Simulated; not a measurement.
**Ga3Ir: one candidate structure**

Where does Ga3Ir go from the start given, TiAl3 (D0_22) type (I4/mmm, No. 139)?

Method: DFT PBE, scalar-relativistic, plane waves, PAW.

## (1) Starting point

Symmetry: I4/mmm, No. 139, tetragonal system. Conventional cell: a = 3.982 Å, b = 3.982 Å, c = 8.895 Å, α = 90.00°, β = 90.00°, γ = 90.00°. Around Ga (site symmetry 4/mmm) lie 4 Ir at 2.82 Å and 8 Ga at 2.98 Å. Ga (site symmetry -4m2) is surrounded by 8 Ga at 2.82 to 2.98 Å and 4 Ir at 2.98 Å. Ir (site symmetry 4/mmm) has 12 Ga at 2.82 to 2.98 Å as nearest neighbours.

As a file:

```
Ga Ir
1.0
    -1.99099    1.99099    4.44741
     1.99099   -1.99099    4.44741
     1.99099    1.99099   -4.44741
Ga Ir
3 1
Direct
  0.50000 0.50000 0.00000
  0.25000 0.75000 0.50000
  0.75000 0.25000 0.50000
  0.00000 0.00000 0.00000
```

## (2) Quick check of gap, pressure and forces

The input, input.yaml:

```yaml
crystal:
  lattice:
    - [-1.9909912398, 1.9909912398, 4.4474090032]
    - [1.9909912398, -1.9909912398, 4.4474090032]
    - [1.9909912398, 1.9909912398, -4.4474090032]
  atoms:
    - { symbol: Ga, position: [0.5, 0.5, 0.0] }
    - { symbol: Ga, position: [0.25, 0.75, 0.5] }
    - { symbol: Ga, position: [0.75, 0.25, 0.5] }
    - { symbol: Ir, position: [0.0, 0.0, 0.0] }
basis:
  ecutwfc: 420
kpoints:
  mp_grid: { grid: [6, 6, 6] }
hamiltonian:
  xc: pbe
scf:
  occupations: { method: gaussian, width: 0.1 }
  lower_state_search: "off"
output:
  forces: true
  stress: true
  eigenvalues: true
```

Command:

```
> dft run input.yaml --threads 1 --pin off --max-ram 2560MiB --backend cpu --events-out ev --progress --plain --runs-dir out
```

Log, shortened:

```text
[...]
SCF converged after 8 iterations
Free energy (F): -23283.996548 eV
[...]
E sigma→0 (E₀):  -23283.982543 eV
Entropy (-TS):   -0.028009 eV (-7.002 meV/atom)
Fermi energy:    12.923549 eV
[...]
--- Forces (eV/Å), atoms counted from 1 ---
  atom   1  Ga    -0.00000000     0.00000000     0.00000000
  atom   2  Ga    -0.00000000    -0.00000000     0.00000000
  atom   3  Ga     0.00000000     0.00000000     0.00000000
  atom   4  Ir     0.00000000     0.00000000     0.00000000
[...]
--- Stress (GPa, compression-positive) ---
       -7.665422       0.000000       0.000000
        0.000000      -7.665422       0.000000
       -0.000000       0.000000     -14.804565
  P = ⅓ Tr σ = -10.0451 GPa (-100.451 kbar)
--- Band table (eV; the first three rows and the last of 30) ---
[...]
```

Wall time 4.5 s (1 thread of Arm Neoverse V2, shared host); peak memory 0.37 GiB.

Read-out: pressure -10.0 GPa, largest force 0.00 eV/Å, gap on this mesh none (metal). Stress or forces are large, so a loose relaxation on a coarse mesh comes first.

## (3) Coarse relaxation

input.yaml: that of step 2 with these lines changed.

```diff
@@ -23 +23,6 @@
   eigenvalues: true
+relax:
+  adjacent_minimum: "off"
+  f_tol: 0.04
+  max_steps: 70
+  cell: { stress_tol: 0.4 }
```

Command:

```
> dft run input.yaml --threads 1 --pin off --max-ram 2560MiB --backend cpu --events-out ev --progress --plain --runs-dir out
```

Log:

```text
Warning: RAYON_NUM_THREADS=1 ignored (pool sized by the plan → 1); use --threads N
Engine: dft, aarch64-unknown-linux-gnu
Pseudopotentials: kind: paw
Pseudopotential: Ga, paw, valence charge 13, recommended cutoff 420 eV (normal), Ga.paw
Pseudopotential: Ir, paw, valence charge 17, recommended cutoff 420 eV (normal), Ir.paw
Functional definition: PBE
  parameter kappa = 0.804
  parameter beta = 0.06672455060314922
  exchange = pbe_x(kappa = kappa, mu = beta*pi^2/3)
  correlation = pbe_c(beta = beta)
Crystal: 4 atoms, lattice volume = 70.519 Å³
Basis set: ecut = 420 eV, 1371 PW (Γ), exchange–correlation on 72×72×72 points (8 copies of the dense FFT grid, shifted against one another)
Bands: 34, of which v1, the nominal top of the filled ones, is band 28 counted from 1 (27 counted from 0)
Symmetry: 16 space group operations
Space group: I4/mmm (ITA 139), of the structure as read, at distance tolerance 4.1e-5 Å
k-points: 30 of 216
Non-local potential: Ga, projectors of the file, l = 0: 2, l = 1: 2, l = 2: 3, l = 3: 1
Non-local potential: Ir, projectors of the file, l = 0: 3, l = 1: 2, l = 2: 2, l = 3: 1
PAW form: soft (Blöchl's): semilocal exchange-correlation on the pseudo side does not see the compensation charge
PAW one-centre angular grid: Ga, 590 points (default); XC on 64 Gauss nodes
PAW one-centre angular grid: Ir, 590 points (default); XC on 64 Gauss nodes
Initial density: superposition of atomic densities (neutral atoms: chi_scale 0, normalization atom), corrected by the library's trained network
Initial wavefunctions: pseudopotential atomic-orbital guess
Functional: x = pbe(κ = 0.804, μ = 0.2195149727645171), c = pbe(β = 0.06672455060314922)
SCF iter   1: F=—  HF=-23284.000167 eV  |F-HF|=—  |Δ(HF+E_count)|=         —  Δρ=4.67e-3  dr2=3.42e-2  ethr=1.77e-3  ⟨swp⟩=5.7  Hψ=3582  notcnv=0
preconditioner: auto → Kerker (q_TF=auto, 2.625 Å⁻¹)  [metal: Δε(μ)=0.005 eV  Ē_g=13.995 eV  σ=0.100 eV  W_gap=0.03  n_scr=14 (ndim 8)  ℏωp=30.6 eV  f_vac=0.000  D(μ)=5.62/eV (n_scr^D=68)]
SCF iter   2: F=—  HF=-23283.998025 eV  |F-HF|=—  |Δ(HF+E_count)|=   2.14e-3  Δρ=2.65e-3  dr2=1.10e-2  ethr=6.10e-5  ⟨swp⟩=1.0  Hψ=1260  notcnv=0
SCF iter   3: F=—  HF=-23283.996840 eV  |F-HF|=—  |Δ(HF+E_count)|=   1.18e-3  Δρ=6.84e-4  dr2=5.72e-4  ethr=1.96e-5  ⟨swp⟩=2.4  Hψ=1643  notcnv=0
SCF iter   4: F=—  HF=-23283.996573 eV  |F-HF|=—  |Δ(HF+E_count)|=   2.67e-4  Δρ=3.32e-4  dr2=1.00e-4  ethr=1.02e-6  ⟨swp⟩=2.0  Hψ=1603  notcnv=0
SCF iter   5: F=—  HF=-23283.996542 eV  |F-HF|=—  |Δ(HF+E_count)|=   3.06e-5  Δρ=7.47e-5  dr2=4.61e-6  ethr=1.79e-7  ⟨swp⟩=2.1  Hψ=1702  notcnv=0
SCF iter   6: F=—  HF=-23283.996548 eV  |F-HF|=—  |Δ(HF+E_count)|=   5.62e-6  Δρ=2.28e-5  dr2=4.86e-7  ethr=8.23e-9  ⟨swp⟩=2.6  Hψ=1624  notcnv=0
SCF iter   7: F=—  HF=-23283.996548 eV  |F-HF|=—  |Δ(HF+E_count)|=   1.59e-8  Δρ=1.40e-5  dr2=1.05e-7  ethr=1.79e-10  ⟨swp⟩=7.3  Hψ=4542  notcnv=0
SCF iter   8: F=-23283.996548 eV  HF=-23283.996548 eV  |F-HF|=1.35e-9  |Δ(HF+E_count)|=   1.16e-7  Δρ=4.44e-6  dr2=1.12e-8  ethr=1.79e-10  ⟨swp⟩=4.2  Hψ=3426  notcnv=0
SCF 1 converged in 8 iterations: F = -23283.996548 eV  dr2 = 1.12e-8
relax step   1: F+E_penalty+E_count = -23283.99654784 eV  Δ(F+E_penalty+E_count) = +0.000e0 eV  max|allowed force component| = 1.041e-17 eV/Å  Δτ_max = 0.0000 Å  P = -10.045 GPa  Ω = 70.519 Å³  (8 SCF iters, dr2 threshold 1.00e-7 eV, accepted)
Crystal: 4 atoms, lattice volume = 64.412 Å³
Basis set: ecut = 420 eV, 1291 PW (Γ), exchange–correlation on 72×72×72 points (8 copies of the dense FFT grid, shifted against one another)
Initial density: handed on by an earlier stage of this run
Initial wavefunctions: those handed on with the density
iter 1 solved again at ethr=4.84e-5 eV; its pass at ethr=3.10e-3 eV (dr2=2.71e-2 eV) is discarded
SCF iter   1: F=—  HF=-23284.364546 eV  |F-HF|=—  |Δ(HF+E_count)|=         —  Δρ=6.94e-3  dr2=2.69e-2  ethr=4.84e-5  ⟨swp⟩=1.4  Hψ=5932  notcnv=0
preconditioner: auto → Kerker (q_TF=auto, 2.665 Å⁻¹)  [metal: Δε(μ)=0.034 eV  Ē_g=14.426 eV  σ=0.100 eV  W_gap=0.19  n_scr=14 (ndim 8)  ℏωp=32.1 eV  f_vac=0.000  D(μ)=4.25/eV (n_scr^D=36)]
SCF iter   2: F=—  HF=-23284.360696 eV  |F-HF|=—  |Δ(HF+E_count)|=   3.85e-3  Δρ=4.02e-3  dr2=8.52e-3  ethr=4.80e-5  ⟨swp⟩=1.0  Hψ=1020  notcnv=0
SCF iter   3: F=—  HF=-23284.359447 eV  |F-HF|=—  |Δ(HF+E_count)|=   1.25e-3  Δρ=6.71e-4  dr2=2.96e-4  ethr=1.52e-5  ⟨swp⟩=2.0  Hψ=1198  notcnv=0
SCF iter   4: F=—  HF=-23284.359351 eV  |F-HF|=—  |Δ(HF+E_count)|=   9.67e-5  Δρ=3.80e-4  dr2=5.70e-5  ethr=5.28e-7  ⟨swp⟩=2.0  Hψ=1690  notcnv=0
SCF iter   5: F=—  HF=-23284.359330 eV  |F-HF|=—  |Δ(HF+E_count)|=   2.10e-5  Δρ=1.35e-4  dr2=9.85e-6  ethr=1.02e-7  ⟨swp⟩=2.0  Hψ=1533  notcnv=0
SCF iter   6: F=—  HF=-23284.359328 eV  |F-HF|=—  |Δ(HF+E_count)|=   1.94e-6  Δρ=2.78e-5  dr2=5.15e-7  ethr=1.76e-8  ⟨swp⟩=2.0  Hψ=1613  notcnv=0
SCF iter   7: F=-23284.359328 eV  HF=-23284.359328 eV  |F-HF|=2.26e-8  |Δ(HF+E_count)|=   6.39e-8  Δρ=6.06e-6  dr2=2.76e-8  ethr=7.14e-10  ⟨swp⟩=5.2  Hψ=4422  notcnv=0
SCF 2 converged in 7 iterations: F = -23284.359328 eV  dr2 = 2.76e-8
relax step   2: F+E_penalty+E_count = -23284.35932775 eV  Δ(F+E_penalty+E_count) = -3.628e-1 eV  max|allowed force component| = 3.816e-17 eV/Å  Δτ_max = 0.0000 Å  P = -4.373 GPa  Ω = 64.412 Å³  energy of the carried Pulay correction = +2.389e-3 eV  (7 SCF iters, dr2 threshold 4.00e-7 eV, accepted)
Crystal: 4 atoms, lattice volume = 61.216 Å³
Basis set: ecut = 420 eV, 1201 PW (Γ), exchange–correlation on 72×72×72 points (8 copies of the dense FFT grid, shifted against one another)
iter 1 solved again at ethr=1.41e-5 eV; its pass at ethr=3.10e-3 eV (dr2=7.89e-3 eV) is discarded
SCF iter   1: F=—  HF=-23284.528503 eV  |F-HF|=—  |Δ(HF+E_count)|=         —  Δρ=4.89e-3  dr2=7.83e-3  ethr=1.41e-5  ⟨swp⟩=2.1  Hψ=6959  notcnv=0
preconditioner: auto → Kerker (q_TF=auto, 2.688 Å⁻¹)  [metal: Δε(μ)=0.094 eV  Ē_g=14.764 eV  σ=0.100 eV  W_gap=0.43  n_scr=14 (ndim 8)  ℏωp=32.9 eV  f_vac=0.000  D(μ)=2.45/eV (n_scr^D=14)]
SCF iter   2: F=—  HF=-23284.527363 eV  |F-HF|=—  |Δ(HF+E_count)|=   1.14e-3  Δρ=2.84e-3  dr2=3.03e-3  ethr=1.40e-5  ⟨swp⟩=1.0  Hψ=1020  notcnv=0
SCF iter   3: F=—  HF=-23284.526939 eV  |F-HF|=—  |Δ(HF+E_count)|=   4.24e-4  Δρ=5.49e-4  dr2=2.43e-4  ethr=5.41e-6  ⟨swp⟩=2.0  Hψ=1827  notcnv=0
SCF iter   4: F=—  HF=-23284.526901 eV  |F-HF|=—  |Δ(HF+E_count)|=   3.73e-5  Δρ=2.60e-4  dr2=4.72e-5  ethr=4.34e-7  ⟨swp⟩=2.5  Hψ=1921  notcnv=0
SCF iter   5: F=—  HF=-23284.526894 eV  |F-HF|=—  |Δ(HF+E_count)|=   7.45e-6  Δρ=1.18e-4  dr2=1.02e-5  ethr=8.43e-8  ⟨swp⟩=2.0  Hψ=1790  notcnv=0
SCF iter   6: F=—  HF=-23284.526892 eV  |F-HF|=—  |Δ(HF+E_count)|=   1.91e-6  Δρ=6.49e-5  dr2=3.22e-6  ethr=1.82e-8  ⟨swp⟩=2.1  Hψ=1790  notcnv=0
SCF iter   7: F=-23284.526891 eV  HF=-23284.526891 eV  |F-HF|=4.09e-7  |Δ(HF+E_count)|=   8.51e-7  Δρ=1.83e-5  dr2=1.79e-7  ethr=7.14e-10  ⟨swp⟩=5.7  Hψ=5936  notcnv=0
SCF 3 converged in 7 iterations: F = -23284.526891 eV  dr2 = 1.79e-7
relax step   3: F+E_penalty+E_count = -23284.52689080 eV  Δ(F+E_penalty+E_count) = -1.676e-1 eV  max|allowed force component| = 1.041e-17 eV/Å  Δτ_max = 0.0000 Å  P = +0.656 GPa  Ω = 61.216 Å³  energy of the carried Pulay correction = +3.730e-3 eV  (7 SCF iters, dr2 threshold 4.00e-7 eV, accepted)
Crystal: 4 atoms, lattice volume = 61.501 Å³
Basis set: ecut = 420 eV, 1209 PW (Γ), exchange–correlation on 72×72×72 points (8 copies of the dense FFT grid, shifted against one another)
iter 1 solved again at ethr=1.86e-5 eV; its pass at ethr=3.10e-3 eV (dr2=1.04e-2 eV) is discarded
SCF iter   1: F=—  HF=-23284.596814 eV  |F-HF|=—  |Δ(HF+E_count)|=         —  Δρ=5.00e-3  dr2=1.06e-2  ethr=1.86e-5  ⟨swp⟩=2.3  Hψ=7245  notcnv=0
preconditioner: auto → Kerker (q_TF=auto, 2.686 Å⁻¹)  [metal: Δε(μ)=0.024 eV  Ē_g=14.771 eV  σ=0.100 eV  W_gap=0.13  n_scr=14 (ndim 8)  ℏωp=32.8 eV  f_vac=0.000  D(μ)=2.13/eV (n_scr^D=14)]
SCF iter   2: F=—  HF=-23284.595859 eV  |F-HF|=—  |Δ(HF+E_count)|=   9.55e-4  Δρ=2.68e-3  dr2=2.34e-3  ethr=1.86e-5  ⟨swp⟩=1.7  Hψ=1044  notcnv=0
SCF iter   3: F=—  HF=-23284.595793 eV  |F-HF|=—  |Δ(HF+E_count)|=   6.62e-5  Δρ=7.22e-4  dr2=2.74e-4  ethr=4.19e-6  ⟨swp⟩=2.1  Hψ=1342  notcnv=0
SCF iter   4: F=—  HF=-23284.595775 eV  |F-HF|=—  |Δ(HF+E_count)|=   1.75e-5  Δρ=2.40e-4  dr2=4.28e-5  ethr=4.90e-7  ⟨swp⟩=2.0  Hψ=1839  notcnv=0
SCF iter   5: F=—  HF=-23284.595761 eV  |F-HF|=—  |Δ(HF+E_count)|=   1.43e-5  Δρ=1.20e-4  dr2=7.34e-6  ethr=7.65e-8  ⟨swp⟩=2.8  Hψ=2181  notcnv=0
SCF iter   6: F=—  HF=-23284.595760 eV  |F-HF|=—  |Δ(HF+E_count)|=   8.01e-7  Δρ=6.78e-5  dr2=4.27e-6  ethr=1.31e-8  ⟨swp⟩=2.5  Hψ=2137  notcnv=0
SCF iter   7: F=-23284.595759 eV  HF=-23284.595759 eV  |F-HF|=5.63e-8  |Δ(HF+E_count)|=   7.68e-7  Δρ=1.06e-5  dr2=9.38e-8  ethr=7.14e-10  ⟨swp⟩=6.6  Hψ=6425  notcnv=0
SCF 4 converged in 7 iterations: F = -23284.595759 eV  dr2 = 9.38e-8
relax step   4: F+E_penalty+E_count = -23284.59575903 eV  Δ(F+E_penalty+E_count) = -6.887e-2 eV  max|allowed force component| = 3.469e-17 eV/Å  Δτ_max = 0.0000 Å  P = +0.440 GPa  Ω = 61.501 Å³  energy of the carried Pulay correction = +3.611e-3 eV  (7 SCF iters, dr2 threshold 4.00e-7 eV, accepted)
Crystal: 4 atoms, lattice volume = 61.660 Å³
iter 1 solved again at ethr=1.94e-7 eV; its pass at ethr=3.10e-3 eV (dr2=1.09e-4 eV) is discarded
SCF iter   1: F=—  HF=-23284.597143 eV  |F-HF|=—  |Δ(HF+E_count)|=         —  Δρ=4.94e-4  dr2=7.68e-5  ethr=1.94e-7  ⟨swp⟩=4.0  Hψ=7213  notcnv=0
preconditioner: auto → Kerker (q_TF=auto, 2.685 Å⁻¹)  [metal: Δε(μ)=0.031 eV  Ē_g=14.756 eV  σ=0.100 eV  W_gap=0.17  n_scr=14 (ndim 8)  ℏωp=32.8 eV  f_vac=0.000  D(μ)=1.99/eV (n_scr^D=14)]
SCF iter   2: F=—  HF=-23284.597139 eV  |F-HF|=—  |Δ(HF+E_count)|=   3.52e-6  Δρ=2.90e-4  dr2=2.89e-5  ethr=1.37e-7  ⟨swp⟩=1.1  Hψ=1039  notcnv=0
SCF iter   3: F=—  HF=-23284.597136 eV  |F-HF|=—  |Δ(HF+E_count)|=   3.00e-6  Δρ=4.31e-5  dr2=1.55e-6  ethr=5.16e-8  ⟨swp⟩=2.5  Hψ=1854  notcnv=0
SCF iter   4: F=-23284.597136 eV  HF=-23284.597136 eV  |F-HF|=1.38e-7  |Δ(HF+E_count)|=   4.22e-7  Δρ=2.49e-5  dr2=2.08e-7  ethr=7.14e-10  ⟨swp⟩=8.2  Hψ=6212  notcnv=0
SCF 5 converged in 4 iterations: F = -23284.597136 eV  dr2 = 2.08e-7
relax step   5: F+E_penalty+E_count = -23284.59713569 eV  Δ(F+E_penalty+E_count) = -1.377e-3 eV  max|allowed force component| = 2.949e-17 eV/Å  Δτ_max = 0.0000 Å  P = +0.042 GPa  Ω = 61.660 Å³  energy of the carried Pulay correction = +3.543e-3 eV  (4 SCF iters, dr2 threshold 4.00e-7 eV, accepted)
Basis set: ecut = 420 eV, 1209 PW (Γ), exchange–correlation on 64×64×64 points (8 copies of the dense FFT grid, shifted against one another)
Initial wavefunctions: pseudopotential atomic-orbital guess (no wavefunctions were taken with the density)
iter 1 solved again at ethr=3.05e-8 eV; its pass at ethr=3.10e-3 eV (dr2=1.71e-5 eV) is discarded
SCF iter   1: F=—  HF=-23284.593634 eV  |F-HF|=—  |Δ(HF+E_count)|=         —  Δρ=4.06e-4  dr2=1.35e-5  ethr=3.05e-8  ⟨swp⟩=3.0  Hψ=6482  notcnv=0
SCF iter   2: F=—  HF=-23284.593743 eV  |F-HF|=—  |Δ(HF+E_count)|=   1.09e-4  Δρ=2.71e-4  dr2=1.24e-5  ethr=2.42e-8  ⟨swp⟩=2.0  Hψ=1470  notcnv=0
SCF iter   3: F=—  HF=-23284.593770 eV  |F-HF|=—  |Δ(HF+E_count)|=   2.75e-5  Δρ=6.90e-5  dr2=8.83e-7  ethr=2.22e-8  ⟨swp⟩=2.0  Hψ=1601  notcnv=0
SCF iter   4: F=—  HF=-23284.593768 eV  |F-HF|=—  |Δ(HF+E_count)|=   2.17e-6  Δρ=1.57e-5  dr2=1.01e-7  ethr=1.58e-9  ⟨swp⟩=2.0  Hψ=1741  notcnv=0
SCF iter   5: F=—  HF=-23284.593768 eV  |F-HF|=—  |Δ(HF+E_count)|=   1.87e-7  Δρ=5.96e-6  dr2=1.80e-8  ethr=1.81e-10  ⟨swp⟩=2.0  Hψ=1741  notcnv=0
SCF iter   6: F=-23284.593768 eV  HF=-23284.593768 eV  |F-HF|=1.89e-9  |Δ(HF+E_count)|=   1.17e-8  Δρ=2.07e-6  dr2=9.05e-10  ethr=4.57e-12  ⟨swp⟩=3.0  Hψ=4274  notcnv=0
SCF 6 converged in 6 iterations: F = -23284.593768 eV  dr2 = 9.05e-10
relax step   6: F+E_penalty+E_count = -23284.59376835 eV  Δ(F+E_penalty+E_count) = +3.367e-3 eV  max|allowed force component| = 2.949e-17 eV/Å  Δτ_max = 0.0000 Å  P = +0.035 GPa  Ω = 61.660 Å³  stress off target by 5.60e-2 GPa  SCF on the basis re-selected at this cell (its energy is not comparable with the rows above)  (6 SCF iters)
basis re-selected at this cell: Δ(F+E_penalty+E_count) = +3.367e-3 eV, ΔP = -0.007 GPa vs the last step (what re-selecting the basis moved, of the pressure what is left beyond the Pulay correction that the steps carried, after the strain that the cell walked since its last selection, with what the two solves' SCF thresholds leave and, on support functions, any second-order correction that the steps lacked; it is no measure of the basis error at this ecutwfc). The dense FFT grid was sized anew with the basis: this SCF ran on 32×32×32 points, the steps before it on 36×36×36, so part of this shift can come from that change (see relax.cell in the input reference). This SCF's stress stands 5.60e-2 GPa from its target on what of the cell is left free (relax.cell.stress_tol is 4.00e-1 GPa) and its largest allowed force component is 2.95e-17 eV/Å (relax.f_tol is 4.00e-2 eV/Å): within both
SCF converged after 6 iterations
Free energy (F): -23284.593768 eV
Harris-Foulkes:  -23284.593768 eV  (|F-HF|=1.89e-9)
Internal energy: -23284.583814 eV  (E = F + TS)
E sigma→0 (E₀):  -23284.588791 eV
Entropy (-TS):   -0.009955 eV (-2.489 meV/atom)
Fermi energy:    15.481911 eV
--- Per-component energies (eV) ---
  E_band       = -150.437212
  E_kinetic    = 972.532839
  E_local      = -6145.429588  (includes V_loc(G=0)·N_el)
  E_nonlocal   = 1347.643014
  E_hartree    = 2808.213117
  E_xc         = -476.078896
  E_vxc        = -475.216123  (∫ρ·V_xc dr)
  E_paw        = -15190.401482  (= ΣΔE_a)
  E_vpaw       = -1466.394056  (= ΣTr[D̂ρ^β])
  E_aug_tail   = -0.000229  (compensation charges beyond the density's cutoff)
  E_ewald      = -6601.062589
  E_smearing   = -0.009955  (= −TS)
  E_closure    = 0.000000  (closes the sum)
  Σ components = -23284.593768   (vs F -23284.593768, Δ=0.00e0)
--- Forces (eV/Å), atoms counted from 1 ---
  atom   1  Ga     0.00000000     0.00000000    -0.00000000
  atom   2  Ga     0.00000000     0.00000000     0.00000000
  atom   3  Ga     0.00000000     0.00000000     0.00000000
  atom   4  Ir    -0.00000000     0.00000000     0.00000000
  max |Σ_I F_I| component: 6.25e-17 eV/Å
--- Stress (GPa, compression-positive) ---
        0.024500       0.000000       0.000000
        0.000000       0.024500       0.000000
        0.000000      -0.000000       0.056034
  P = ⅓ Tr σ = 0.0350 GPa (0.350 kbar)
--- Band table (eV; the first three rows and the last of 30) ---
  k-point 0: bands = ["-76.5289", "-33.5142", "-33.4159", "-33.4159", "-0.1475", "-0.1261", "-0.0306", "-0.0306", "-0.0251", "0.0803", "0.0803", "0.0977", "0.1901", "0.2041", "0.2875", "0.3022", "0.3101", "0.3101", "0.4061", "3.0436", "11.2773", "11.3714", "11.3714", "11.4085", "13.1449", "13.1568", "14.2876", "16.2734", "16.2734", "16.9866", "17.9453", "18.0829", "18.0829", "18.9081"]
  k-point 1: bands = ["-76.5289", "-33.5142", "-33.4170", "-33.4168", "-0.1129", "-0.0674", "-0.0578", "-0.0288", "0.0483", "0.0495", "0.0530", "0.1736", "0.2026", "0.2072", "0.2549", "0.2712", "0.2794", "0.2804", "0.3717", "3.6088", "10.2583", "10.8321", "11.3166", "11.5009", "12.0420", "14.3184", "14.9458", "15.3003", "15.3299", "15.7240", "17.4512", "19.1869", "19.2853", "21.0173"]
  k-point 2: bands = ["-76.5289", "-33.5141", "-33.4190", "-33.4186", "-0.0739", "-0.0526", "-0.0467", "0.0025", "0.0412", "0.0560", "0.1035", "0.1240", "0.1964", "0.2029", "0.2294", "0.2298", "0.2528", "0.3053", "0.3569", "5.2465", "9.0817", "9.8633", "10.5677", "11.3315", "12.1076", "12.9724", "14.2099", "14.3660", "15.2720", "15.9445", "17.0999", "18.7940", "22.8859", "23.0338"]
  k-point 29: bands = ["-76.5289", "-33.5152", "-33.4160", "-33.4160", "-0.1835", "-0.1795", "-0.1795", "-0.0895", "-0.0245", "0.0788", "0.1376", "0.1683", "0.2265", "0.2265", "0.2836", "0.3330", "0.3330", "0.3755", "0.4059", "5.5753", "5.9744", "10.4570", "12.6003", "12.6132", "12.6132", "12.9122", "12.9122", "13.2052", "16.4804", "17.0802", "20.8264", "21.6528", "21.6528", "22.4493"]
--- Relaxed structure (5 steps of the walk, 5 accepted, 1 SCFs on fresh bases) ---
  F+E_penalty+E_count = -23284.59376835 eV   max|allowed force component| = 2.949e-17 eV/Å   (the final SCF, on the basis selected at the relaxed cell)
  cell:  # Å, volume = 61.6601 Å³
    - [-2.004665514762177, 2.004665514762177, 3.835838768151763]
    - [2.004665514762177, -2.004665514762177, 3.835838768151763]
    - [2.004665514762177, 2.004665514762177, -3.835838768151763]
  atoms:
    - { symbol: Ga, position: [0.5, 0.5, 2.264166409596297e-34] }
    - { symbol: Ga, position: [0.24999999999999997, 0.75, 0.49999999999999994] }
    - { symbol: Ga, position: [0.75, 0.24999999999999997, 0.49999999999999994] }
    - { symbol: Ir, position: [1.2203127562032222e-34, 3.699075788323868e-34, 2.5241062583179745e-34] }
```

Wall time 26 s (1 thread of Arm Neoverse V2, shared host); peak memory 0.39 GiB.

Relaxation path:

```
step  energy from step 1 (eV/cell)  largest force component (eV/Å)  pressure (GPa)  volume (Å³)
   1                        0.0000                          0.0000          -10.05        70.52
   2                       -0.3628                          0.0000           -4.37        64.41
   3                       -0.5303                          0.0000            0.66        61.22
   4                       -0.5992                          0.0000            0.44        61.50
   5                       -0.6006                          0.0000            0.04        61.66
   6                       -0.5972                          0.0000            0.04        61.66
```

Step 1 is the start. Step 6 repeats the geometry before it on a plane-wave basis chosen anew for that cell, so its energy need not be comparable with the rows above.

Lengths and angles in the start's conventional setting:

|  | before | after | change |
| --- | --- | --- | --- |
| a (Å) | 3.982 | 4.009 | +0.7 % |
| b (Å) | 3.982 | 4.009 | +0.7 % |
| c (Å) | 8.895 | 7.672 | -13.8 % |
| volume (Å³/atom) | 17.63 | 15.42 | -12.6 % |
| shortest distance (Å) | 2.816 | 2.774 | -1.5 % |
| space group (0.01 Å) | I4/mmm | I4/mmm | same |

The run keeps the 16 symmetry operations of the start, so it could not have lowered the symmetry.

(Part 1 of 2 ends here.)
